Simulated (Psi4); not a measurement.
# BCl2F (dichlorofluoroborane) at HF/cc-pVDZ (sweep point 4)

What is the vertical ionisation energy of BCl2F (dichlorofluoroborane) at HF/cc-pVDZ (sweep point 4)? 

The results are computed with Psi4 1.11.

4 further runs of the same task are left out: 4 set aside as unsound or not needed.

## (1) Starting point

The species is BCl2F (4 atoms), meant as a singlet with charge 0. As SMILES, `FB(Cl)Cl`. Geometry: relaxed at PBE0-D4/def2-TZVP.

Bond lengths: F1–B2 1.310 Å, B2–Cl3 1.739 Å, B2–Cl4 1.739 Å. Angles: F1–B2–Cl3 119.3°, F1–B2–Cl4 119.3°, Cl3–B2–Cl4 121.5°.

## (2) The energy at HF/cc-pVDZ (sweep point 4)

File calc.inp:

```
memory 1.6 GB

molecule mol {
  F      0.21612798    -2.20213565    -1.47623515
  B      0.01494773    -0.15233082    -0.10212080
  Cl    -2.92820622     0.70634183     1.07982730
  Cl     2.69713051     1.64810574     0.49852865
  units bohr
  symmetry c1
}

set globals {
  puream true
  scf_type pk
  d_convergence 1e-05
  e_convergence 1e-05
}

result = energy("scf/cc-pVDZ")
```

On the command line:

```sh
$ psi4 calc.inp calc.out -n 1
```

calc.out, shortened:

```text
[...]
  Running in c1 symmetry.
[...]
  Nuclear repulsion =  181.669072837694472
[...]
  Multiplicity = 1
[...]
  Nalpha       = 24
  Nbeta        = 24
[...]
    Number of basis functions: 64
[...]
   @RHF iter   1: -1043.23671558547312   -3.66520e-01   4.93706e-03 ADIIS/DIIS
[...]
   @RHF iter   6: -1043.28276290758595   -5.70719e-06   8.99094e-06 DIIS
[...]
    Orbital Energies [Eh]
    ---------------------
    Doubly Occupied:
       1A   -104.856774     2A   -104.856774     3A    -26.346804
       4A    -10.585765     5A    -10.585746     6A     -8.053011
       7A     -8.053010     8A     -8.050439     9A     -8.050438
      10A     -8.050033    11A     -8.050031    12A     -7.791040
      13A     -1.664929    14A     -1.162061    15A     -1.123968
      16A     -0.819711    17A     -0.735876    18A     -0.717367
      19A     -0.664314    20A     -0.563649    21A     -0.524201
      22A     -0.511879    23A     -0.484890    24A     -0.470656
[...]
  @RHF Final Energy: -1043.28276290758595
   => Energetics <=
    Nuclear Repulsion Energy =            181.6690728376944719
    One-Electron Energy =               -1804.3563325887562314
    Two-Electron Energy =                 579.4044968434758403
    Total Energy =                      -1043.2827629075859477
[...]
 Multipole Moments:
 ------------------------------------------------------------------------------------
     Multipole            Electronic (a.u.)      Nuclear  (a.u.)        Total (a.u.)
 ------------------------------------------------------------------------------------
 L = 1.  Multiply by 2.5417464519 to convert [e a0] to [Debye]
 Dipole X            :          0.0711937           -0.0786930           -0.0074993
 Dipole Y            :         -0.7254227            0.8018151            0.0763925
 Dipole Z            :         -0.4863079            0.5375133            0.0512055
 Magnitude           :                                                    0.0922716
[...]
```

Wall time 7.5 s (1 thread of Intel Xeon at 2.70GHz, shared host); peak memory 0.3 GiB.

## (3) The doublet cation

File bcl2f.in:

```
memory 1.6 GB

molecule {
  1 2
  F      0.21612798    -2.20213565    -1.47623515
  B      0.01494773    -0.15233082    -0.10212080
  Cl    -2.92820622     0.70634183     1.07982730
  Cl     2.69713051     1.64810574     0.49852865
  units au
  symmetry c1
}

set globals {
  basis cc-pVDZ
  reference uhf
  puream true
  scf_type pk
  d_convergence 1e-05
  e_convergence 1e-05
  maxiter 100
}

result, w = energy("hf", return_wfn=True)
```

On the command line:

```sh
$ psi4 -i bcl2f.in -o bcl2f.out -n 1
```

bcl2f.out:

```text
[...]
  Running in c1 symmetry.
[...]
  Nuclear repulsion =  181.669072837694472
[...]
  Multiplicity = 2
[...]
  Nalpha       = 24
  Nbeta        = 23
[...]
    Number of basis functions: 64
[...]
   @UHF iter   1: -1042.77262745604480    9.75679e-02   5.63686e-03 DIIS/ADIIS
[...]
   @UHF iter   9: -1042.84581204566098   -3.93101e-06   4.61764e-06 DIIS
[...]
   @S^2 Observed:                7.817325020E-01
[...]
    Orbital Energies [Eh]
    ---------------------
    Alpha Occupied:
       1A   -105.179405     2A   -105.179405     3A    -26.566002
       4A    -10.904336     5A    -10.904317     6A     -8.381735
       7A     -8.381733     8A     -8.367573     9A     -8.367571
      10A     -8.365517    11A     -8.365516    12A     -8.043958
      13A     -1.879506    14A     -1.470339    15A     -1.435922
      16A     -1.040276    17A     -0.964511    18A     -0.949046
      19A     -0.929534    20A     -0.833440    21A     -0.822600
      22A     -0.801577    23A     -0.799981    24A     -0.772170
    Alpha Virtual:
      25A     -0.120803    26A     -0.037316    27A      0.063684
[...]
  @UHF Final Energy: -1042.84581204566098
   => Energetics <=
    Nuclear Repulsion Energy =            181.6690728376944719
    One-Electron Energy =               -1790.8970252336607700
    Two-Electron Energy =                 566.3821403503052352
    Total Energy =                      -1042.8458120456609777
  UHF NO Occupations:
  HONO-2 :   22  A 1.9988066
  HONO-1 :   23  A 1.9866695
[...]
 Multipole Moments:
 ------------------------------------------------------------------------------------
     Multipole            Electronic (a.u.)      Nuclear  (a.u.)        Total (a.u.)
 ------------------------------------------------------------------------------------
 L = 1.  Multiply by 2.5417464519 to convert [e a0] to [Debye]
 Dipole X            :          0.0213868           -0.0786930           -0.0573061
 Dipole Y            :         -0.2178581            0.8018151            0.5839570
 Dipole Z            :         -0.1460551            0.5375133            0.3914582
 Magnitude           :                                                    0.7053576
[...]
```

It took 7.8 s on 1 thread of Intel Xeon at 2.70GHz, shared host; peak memory 0.3 GiB.

## (4) Outcome

Level: HF/cc-pVDZ (sweep point 4).

| quantity | value |
| --- | --- |
| singlet BCl2F: total energy | -1043.28276 Eh |
| singlet BCl2F: dipole moment | 0.23 D |
| singlet BCl2F: HOMO energy | -12.81 eV |
| singlet BCl2F: LUMO energy | 3.12 eV |
| singlet BCl2F: HOMO–LUMO gap | 15.93 eV |
| doublet cation: total energy | -1042.84581 Eh |
| doublet cation: HOMO energy (highest over α and β) | -18.04 eV |
| doublet cation: LUMO energy (lowest over α and β) | -10.96 eV |
| doublet cation: ⟨S²⟩ | 0.782 |
| vertical ionisation energy (to the doublet cation) | 11.890 eV |

In words: The vertical ionisation energy comes to 11.89 eV (1147 kJ/mol). −ε(HOMO) before ionisation, 12.81 eV, is 0.92 eV above this ionisation energy.
